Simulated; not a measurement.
# H7NOSi2: energies of removing a hydrogen, by script

The task is energies of removing a hydrogen, for H7NOSi2.

Computed with an electronic-structure code, driven from Python. Level of theory: MP2/def2-SVPD.

## (1) The system

Bond lengths: N1–Si2 1.664 Å, Si2–O3 1.615 Å, O3–Si4 1.684 Å, N1–H5 0.982 Å, N1–H6 0.999 Å, Si2–H7 1.456 Å, Si2–H8 1.465 Å, Si4–H9 1.451 Å, Si4–H10 1.421 Å, Si4–H11 1.551 Å. Angles (14 of 16 angles, heavy atoms first): N1–Si2–O3 102.6°, Si2–O3–Si4 141.5°, N1–Si2–H7 109.1°, N1–Si2–H8 108.1°, O3–Si2–H7 110.1°, O3–Si2–H8 109.6°, Si2–N1–H5 111.1°, Si2–N1–H6 112.3°, O3–Si4–H9 107.7°, O3–Si4–H10 113.3°, O3–Si4–H11 105.8°, H7–Si2–H8 116.4°, H5–N1–H6 107.8°, H9–Si4–H10 113.5°.

The script reads h7nosi2.xyz:

```xyz
11

N    -0.50020    2.20970   -0.22170
Si   -0.95800    0.61090   -0.27870
O     0.40770   -0.16030    0.10730
Si    1.03240   -1.71000    0.31450
H    -0.18290    2.45550    0.67440
H     0.22860    2.41850   -0.87180
H    -1.97270    0.37000    0.73730
H    -1.32920    0.29330   -1.65960
H     0.78950   -2.44960   -0.90950
H     2.39390   -1.71840    0.72110
H     0.15630   -2.37650    1.40740
```

## (2) The script

File bde.py:

```python
"""X-H bond energies and deprotonation of H7NOSi2 without relaxation."""

import dft as az


def energy(molecule, charge=0, unpaired=0):
    calc = (
        molecule.calculation()
        .basis(gaussian="def2-SVPD")
        .correlation("MP2")
    )
    if charge:
        calc = calc.charge(charge)
    if unpaired:
        calc = calc.spin("collinear", total=unpaired)
    report = calc.run().report
    if report["published_state_doubts"]:
        print("  doubts:", report["published_state_doubts"])
    return report["free_energy_ev"]

def without(molecule, index):
    rest = az.Crystal.molecule()
    for i, site in enumerate(molecule.cartesian_sites):
        if i != index:
            rest = rest.atom(site.symbol, site.position_ang)
    return rest

molecule = az.Crystal.molecule_from_extxyz("h7nosi2.xyz")

whole = energy(molecule, 0)
hydrogen = energy(az.Crystal.molecule().atom("H", (0, 0, 0)), 0, 1)
print(f"E(molecule) = {whole:.5f} eV, E(H) = {hydrogen:.5f} eV")
for index in [5, 7, 10]:
    radical = energy(without(molecule, index), 0, 1)
    print(f"H{index}: homolysis {(radical + hydrogen - whole):.3f} eV")
    anion = energy(without(molecule, index), -1)
    print(f"H{index}: loss of a proton {(anion - whole):.3f} eV")
```

## (3) What the engine is handed

The engine receives this input (first run):

```yaml
crystal:
  periodic: [false, false, false]
  atoms:
    - { symbol: "N", position_ang: [-0.5002, 2.2097, -0.2217] }
    - { symbol: Si, position_ang: [-0.958, 0.6109, -0.2787] }
    - { symbol: O, position_ang: [0.4077, -0.1603, 0.1073] }
    - { symbol: Si, position_ang: [1.0324, -1.71, 0.3145] }
    - { symbol: H, position_ang: [-0.1829, 2.4555, 0.6744] }
    - { symbol: H, position_ang: [0.2286, 2.4185, -0.8718] }
    - { symbol: H, position_ang: [-1.9727, 0.37, 0.7373] }
    - { symbol: H, position_ang: [-1.3292, 0.2933, -1.6596] }
    - { symbol: H, position_ang: [0.7895, -2.4496, -0.9095] }
    - { symbol: H, position_ang: [2.3939, -1.7184, 0.7211] }
    - { symbol: H, position_ang: [0.1563, -2.3765, 1.4074] }
basis:
  gaussian:
    orbitals: def2-SVPD
correlation:
  method: mp2
```

## (4) Launch

Launch:

```console
python bde.py
```

The program printed:

```text
E(molecule) = -19365.34593 eV, E(H) = -13.58606 eV
H5: homolysis 5.142 eV
H5: loss of a proton 16.932 eV
H7: homolysis 4.062 eV
H7: loss of a proton 17.581 eV
H10: homolysis 3.913 eV
H10: loss of a proton 17.408 eV
```

Run time: 28 s. Hardware: 1 thread of Intel Xeon 6975P-C (Granite Rapids), shared host; peak memory 0.46 GiB.

## (5) Inputs of later runs

The engine's inputs for some of the other runs:

Run 2, against run 1:

```diff
@@ -4,11 +4 @@
-    - { symbol: "N", position_ang: [-0.5002, 2.2097, -0.2217] }
-    - { symbol: Si, position_ang: [-0.958, 0.6109, -0.2787] }
-    - { symbol: O, position_ang: [0.4077, -0.1603, 0.1073] }
-    - { symbol: Si, position_ang: [1.0324, -1.71, 0.3145] }
-    - { symbol: H, position_ang: [-0.1829, 2.4555, 0.6744] }
-    - { symbol: H, position_ang: [0.2286, 2.4185, -0.8718] }
-    - { symbol: H, position_ang: [-1.9727, 0.37, 0.7373] }
-    - { symbol: H, position_ang: [-1.3292, 0.2933, -1.6596] }
-    - { symbol: H, position_ang: [0.7895, -2.4496, -0.9095] }
-    - { symbol: H, position_ang: [2.3939, -1.7184, 0.7211] }
-    - { symbol: H, position_ang: [0.1563, -2.3765, 1.4074] }
+    - { symbol: H, position_ang: [0.0, 0.0, 0.0] }
@@ -17,0 +8,3 @@
+magnetization:
+  spin_polarized: true
+  initial_magnetization: 1.0
```

Run 3, against run 1:

```diff
@@ -9 +8,0 @@
-    - { symbol: H, position_ang: [0.2286, 2.4185, -0.8718] }
@@ -17,0 +17,3 @@
+magnetization:
+  spin_polarized: true
+  initial_magnetization: 1.0
```

Run 5, against run 1:

```diff
@@ -11 +10,0 @@
-    - { symbol: H, position_ang: [-1.3292, 0.2933, -1.6596] }
@@ -17,0 +17,3 @@
+magnetization:
+  spin_polarized: true
+  initial_magnetization: 1.0
```

## (6) What the script built

Run 8 starts from these 10 atoms:

```xyz
10

N    -0.500    2.210   -0.222
Si   -0.958    0.611   -0.279
O     0.408   -0.160    0.107
Si    1.032   -1.710    0.315
H    -0.183    2.455    0.674
H     0.229    2.418   -0.872
H    -1.973    0.370    0.737
H    -1.329    0.293   -1.660
H     0.789   -2.450   -0.909
H     2.394   -1.718    0.721
```

Lines on the test bed's own set-up are left out of the output.

## (7) Run by run

From the records of these 8 runs:

| run | system | unpaired or total moment | energy (eV) | <S²> | iterations in all | CPU time (s) |
| --- | --- | --- | --- | --- | --- | --- |
| 1 | H7NOSi2 | not set | -19365.3459 | 0.00 | 14 | 2.6 |
| 2 | H | 1 | -13.5861 | 0.75 | 8 | 0.01 |
| 3 | H6NOSi2 | 1 | -19346.6177 | 0.76 | 34 | 7.5 |
| 4 | H6NOSi2, charge -1 | not set | -19348.4136 | 0.00 | 14 | 2.2 |
| 5 | H6NOSi2 | 1 | -19347.6982 | 0.75 | 12 | 3.4 |
| 6 | H6NOSi2, charge -1 | not set | -19347.7650 | 0.00 | 16 | 2.6 |
| 7 | H6NOSi2 | 1 | -19347.8466 | 0.75 | 21 | 6.3 |
| 8 | H6NOSi2, charge -1 | not set | -19347.9383 | 0.00 | 16 | 2.6 |

Totals carry meaning only in balanced differences at one level of theory.

## (8) Summary of results

```
                                              quantity                           value
weakest bond to hydrogen among those tried (homolysis)  H10 (counted from 0), 3.913 eV
            easiest loss of a proton among those tried                   H5, 16.932 eV
                                         runs compared                               8
```

What this shows: The fragments aren't relaxed and zero-point energy is left out, so these aren't bond dissociation enthalpies. Losing a bare proton in the gas phase costs far more than homolysis, as charges must be parted. All 8 runs converged (8 to 34 cycles). The geometry is a force-field or estimated start, not a minimum of this method, and the basis set is short of its limit. All parts are taken at fixed geometry, without zero-point energy.
